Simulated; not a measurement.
# BClFH4InSi: geometry optimisation

Aim: relax BClFH4InSi at this level.

Method: RKS r2SCAN-D4/def2-SVP; program: unnamed code.

1 further run of the same task is left out (set aside as unsound or not needed).

## 1. The starting structure

SMILES `F[B]([InH2])[SiH2]Cl`, 9 atoms, charge 0, spin multiplicity 1.

Atoms are counted from 1 here; the program's logs count them from 0.

Bond lengths: F1–B2 1.329 Å, B2–In3 2.299 Å, B2–Si4 2.062 Å, In3–H6 1.751 Å, In3–H7 1.751 Å, Si4–Cl5 2.142 Å, Si4–H8 1.506 Å, Si4–H9 1.506 Å. Angles: F1–B2–In3 129.3°, F1–B2–Si4 123.3°, In3–B2–Si4 107.4°, B2–In3–H6 121.7°, B2–In3–H7 121.7°, H6–In3–H7 116.6°, B2–Si4–Cl5 97.5°, B2–Si4–H8 118.2°, B2–Si4–H9 118.4°, Cl5–Si4–H8 106.1°, Cl5–Si4–H9 106.1°, H8–Si4–H9 108.6°.

As a file:

```mol
BClFH4InSi
  3D, bonds by distance, orders not assigned

  9  8  0  0  0  0  0  0  0  0999 V2000
    0.2911   -2.3613    0.7775 F   0  0
    0.1908   -1.1033    0.3600 B   0  0
    1.8514    0.3652   -0.2511 In  0  0
   -1.6097   -0.1206    0.1525 Si  0  0
   -0.8279    1.7477   -0.5462 Cl  0  0
    2.6262    1.4150    0.9163 H   0  0
    2.4391    0.4568   -1.8976 H   0  0
   -2.3950    0.1960    1.3982 H   0  0
   -2.5661   -0.5954   -0.9096 H   0  0
  1  2  8  0
  2  3  8  0
  2  4  8  0
  3  6  8  0
  3  7  8  0
  4  5  8  0
  4  8  8  0
  4  9  8  0
M  END
```

## 2. Relaxation

The input, input.yaml:

```yaml
crystal:
  periodic: [false, false, false]
  atoms:
    - { symbol: F, position_ang: [0.291122, -2.361291, 0.777485] }
    - { symbol: B, position_ang: [0.190751, -1.103321, 0.359994] }
    - { symbol: In, position_ang: [1.851392, 0.365181, -0.251087] }
    - { symbol: Si, position_ang: [-1.609671, -0.12055, 0.152545] }
    - { symbol: Cl, position_ang: [-0.82787, 1.747682, -0.546214] }
    - { symbol: H, position_ang: [2.626194, 1.414963, 0.916345] }
    - { symbol: H, position_ang: [2.439105, 0.456765, -1.897627] }
    - { symbol: H, position_ang: [-2.39497, 0.195983, 1.398224] }
    - { symbol: H, position_ang: [-2.566064, -0.595423, -0.909645] }
basis:
  gaussian: { orbitals: def2-SVP }
hamiltonian:
  xc: r2scan
  dispersion: d4
output:
  forces: true
relax:
  f_tol: 0.003
  max_steps: 120
```

Run with:

```
$ dft run input.yaml --threads 1 --pin off --max-ram 2560MiB --backend cpu --events-out ev --progress --plain --runs-dir out
```

Standard output:

```text
Warning: RAYON_NUM_THREADS=1 ignored (pool sized by the plan → 1); use --threads N
The last accepted step is kept in <dir> (removed where the run ends without a failure and the disk answers)
Engine: dft, x86_64-unknown-linux-gnu
Functional definition: r2SCAN
  parameter k0 = 0.174
  parameter k1 = 0.065
  parameter a1 = 4.9479
  exchange = r2scan_x(k0 = k0, k1 = k1, a1 = a1)
  correlation = r2scan_c
1241 factors; their error is unknown
mean field evaluation 1: about -29021.8845 eV, gradient 2.5e1 eV
mean field evaluation 2: about -29021.1913 eV, gradient 3.6e1 eV
mean field evaluation 4: about -29023.3257 eV, gradient 1.4e0 eV
mean field evaluation 8: about -29023.3352 eV, gradient 4.2e-2 eV
mean field evaluation 16: about -29023.2703 eV, gradient 3.1e-5 eV
mean field -29023.27029116 eV, -1066.5855105209 hartree, gradient 3.1e-5 eV, S^2 0.000000; 0 other end points of the search recorded, 0 dependent functions left out
the calculation of the forces begins
reference -29023.27030669 eV, -1066.5855110915 hartree; 35, 35 occupied and 75, 75 virtual orbitals, 1241 factors
relax step   1: F+E_penalty+E_count = -29023.32814614 eV  Δ(F+E_penalty+E_count) = +0.000e0 eV  max|allowed force component| = 2.600e-1 eV/Å  Δτ_max = 0.0000 Å  (27 SCF iters, accepted)
these checks for a lower state are left out or cut short: starts, cluster_reference, orbital_swaps, neighbouring_geometries, increment
1241 factors; their error is unknown
mean field -29023.27669355 eV, -1066.5857458046 hartree, gradient 1.2e-5 eV, S^2 0.000000; 0 other end points of the search recorded, 0 dependent functions left out
the calculation of the forces begins
reference -29023.27670910 eV, -1066.5857463760 hartree; 35, 35 occupied and 75, 75 virtual orbitals, 1241 factors
relax step   2: F+E_penalty+E_count = -29023.33478376 eV  Δ(F+E_penalty+E_count) = -6.638e-3 eV  max|allowed force component| = 1.200e-1 eV/Å  Δτ_max = 0.0334 Å  (31 SCF iters, accepted)
these checks for a lower state are left out or cut short: starts, cluster_reference, orbital_swaps, neighbouring_geometries, increment
1241 factors; their error is unknown
mean field -29023.27787799 eV, -1066.5857893318 hartree, gradient 1.2e-5 eV, S^2 0.000000; 0 other end points of the search recorded, 0 dependent functions left out
the calculation of the forces begins
reference -29023.27789352 eV, -1066.5857899026 hartree; 35, 35 occupied and 75, 75 virtual orbitals, 1241 factors
relax step   3: F+E_penalty+E_count = -29023.33591032 eV  Δ(F+E_penalty+E_count) = -1.127e-3 eV  max|allowed force component| = 4.455e-2 eV/Å  Δτ_max = 0.0078 Å  (31 SCF iters, accepted)
these checks for a lower state are left out or cut short: starts, cluster_reference, orbital_swaps, neighbouring_geometries, increment
1241 factors; their error is unknown
mean field evaluation 32: about -29023.3384 eV, gradient 2.3e-1 eV
mean field -29023.27793293 eV, -1066.5857913509 hartree, gradient 1.6e-5 eV, S^2 0.000000; 0 other end points of the search recorded, 0 dependent functions left out
the calculation of the forces begins
reference -29023.27794847 eV, -1066.5857919219 hartree; 35, 35 occupied and 75, 75 virtual orbitals, 1241 factors
relax step   4: F+E_penalty+E_count = -29023.33595879 eV  Δ(F+E_penalty+E_count) = -4.848e-5 eV  max|allowed force component| = 9.395e-3 eV/Å  Δτ_max = 0.0029 Å  (23 SCF iters, accepted)
these checks for a lower state are left out or cut short: starts, cluster_reference, orbital_swaps, neighbouring_geometries, increment
1241 factors; their error is unknown
mean field -29023.27794366 eV, -1066.5857917450 hartree, gradient 7.8e-6 eV, S^2 0.000000; 0 other end points of the search recorded, 0 dependent functions left out
the calculation of the forces begins
reference -29023.27795919 eV, -1066.5857923159 hartree; 35, 35 occupied and 75, 75 virtual orbitals, 1241 factors
relax step   5: F+E_penalty+E_count = -29023.33597024 eV  Δ(F+E_penalty+E_count) = -1.144e-5 eV  max|allowed force component| = 5.074e-3 eV/Å  Δτ_max = 0.0014 Å  (23 SCF iters, accepted)
these checks for a lower state are left out or cut short: starts, cluster_reference, orbital_swaps, neighbouring_geometries, increment
1241 factors; their error is unknown
mean field -29023.27794651 eV, -1066.5857918498 hartree, gradient 5.4e-5 eV, S^2 0.000000; 0 other end points of the search recorded, 0 dependent functions left out
the calculation of the forces begins
reference -29023.27796204 eV, -1066.5857924207 hartree; 35, 35 occupied and 75, 75 virtual orbitals, 1241 factors
relax step   6: F+E_penalty+E_count = -29023.33597327 eV  Δ(F+E_penalty+E_count) = -3.035e-6 eV  max|allowed force component| = 1.336e-3 eV/Å  Δτ_max = 0.0008 Å  (20 SCF iters, accepted)
1241 factors; their error is unknown
mean field evaluation 64: about -29023.2779 eV, gradient 8.9e-5 eV
mean field -29023.27794651 eV, -1066.5857918498 hartree, gradient 5.4e-5 eV, S^2 0.000000; 1 other end points of the search recorded, 0 dependent functions left out
the calculation of the forces begins
reference -29023.27796204 eV, -1066.5857924207 hartree; 35, 35 occupied and 75, 75 virtual orbitals, 1241 factors
Total energy: -29023.33598881 eV, -1066.5879248649 hartree
Atom 0 at     0.287587    -2.353519     0.776316 Å, force    -0.000102     0.000305    -0.000171 eV/Å
Atom 1 at     0.193089    -1.101209     0.359085 Å, force    -0.000498     0.000519     0.000453 eV/Å
Atom 2 at     1.845212     0.362552    -0.250380 Å, force     0.000921    -0.000554     0.000064 eV/Å
Atom 3 at    -1.601687    -0.117990     0.151066 Å, force     0.001336     0.000414    -0.000517 eV/Å
Atom 4 at    -0.821883     1.742156    -0.543332 Å, force    -0.000567    -0.000304     0.000542 eV/Å
Atom 5 at     2.604791     1.407097     0.907593 Å, force    -0.000170    -0.000018    -0.000196 eV/Å
Atom 6 at     2.419833     0.456404    -1.884280 Å, force    -0.000246     0.000022    -0.000092 eV/Å
Atom 7 at    -2.378929     0.194687     1.388062 Å, force    -0.000380    -0.000077     0.000311 eV/Å
Atom 8 at    -2.548024    -0.590188    -0.904111 Å, force    -0.000294    -0.000307    -0.000394 eV/Å
Dipole moment:    -0.301042    -0.303684     0.124483 e Å
```

Wall time 1.7 min (1 thread of Intel Xeon at 2.50GHz (Skylake/Cascade Lake), shared host); peak memory 0.22 GiB.

Step by step:

| step | energy from step 1 (eV) | largest force component (eV/Å) |
| --- | --- | --- |
| 1 | 0.0000 | 0.2600 |
| 2 | -0.0066 | 0.1200 |
| 3 | -0.0078 | 0.0445 |
| 4 | -0.0078 | 0.0094 |
| 5 | -0.0078 | 0.0051 |
| 6 | -0.0078 | 0.0013 |

Distances of close pairs at the start and the end, largest changes first:

| bond | before (Å) | after (Å) | change (Å) |
| --- | --- | --- | --- |
| In3–H6 | 1.751 | 1.735 | -0.016 |
| In3–H7 | 1.751 | 1.735 | -0.016 |
| Si4–H8 | 1.506 | 1.494 | -0.012 |
| Si4–H9 | 1.506 | 1.494 | -0.012 |
| B2–In3 | 2.299 | 2.290 | -0.010 |
| Si4–Cl5 | 2.142 | 2.133 | -0.009 |
| F1–B2 | 1.329 | 1.323 | -0.006 |
| B2–Si4 | 2.062 | 2.057 | -0.005 |

## 3. Results

```
             quantity      value
        energy gained  0.0078 eV
root mean square move    0.016 Å
        dipole moment     2.14 D
```

What this shows: Bond lengths: F1–B2 1.323 Å, B2–In3 2.290 Å, B2–Si4 2.057 Å, In3–H6 1.735 Å, In3–H7 1.735 Å, Si4–Cl5 2.133 Å, Si4–H8 1.494 Å, Si4–H9 1.494 Å. Angles: F1–B2–In3 129.6°, F1–B2–Si4 123.1°, In3–B2–Si4 107.3°, B2–In3–H6 121.5°, B2–In3–H7 121.6°, H6–In3–H7 116.8°, B2–Si4–Cl5 97.5°, B2–Si4–H8 118.0°, B2–Si4–H9 118.2°, Cl5–Si4–H8 106.1°, Cl5–Si4–H9 106.1°, H8–Si4–H9 108.7°. No frequencies were computed here.
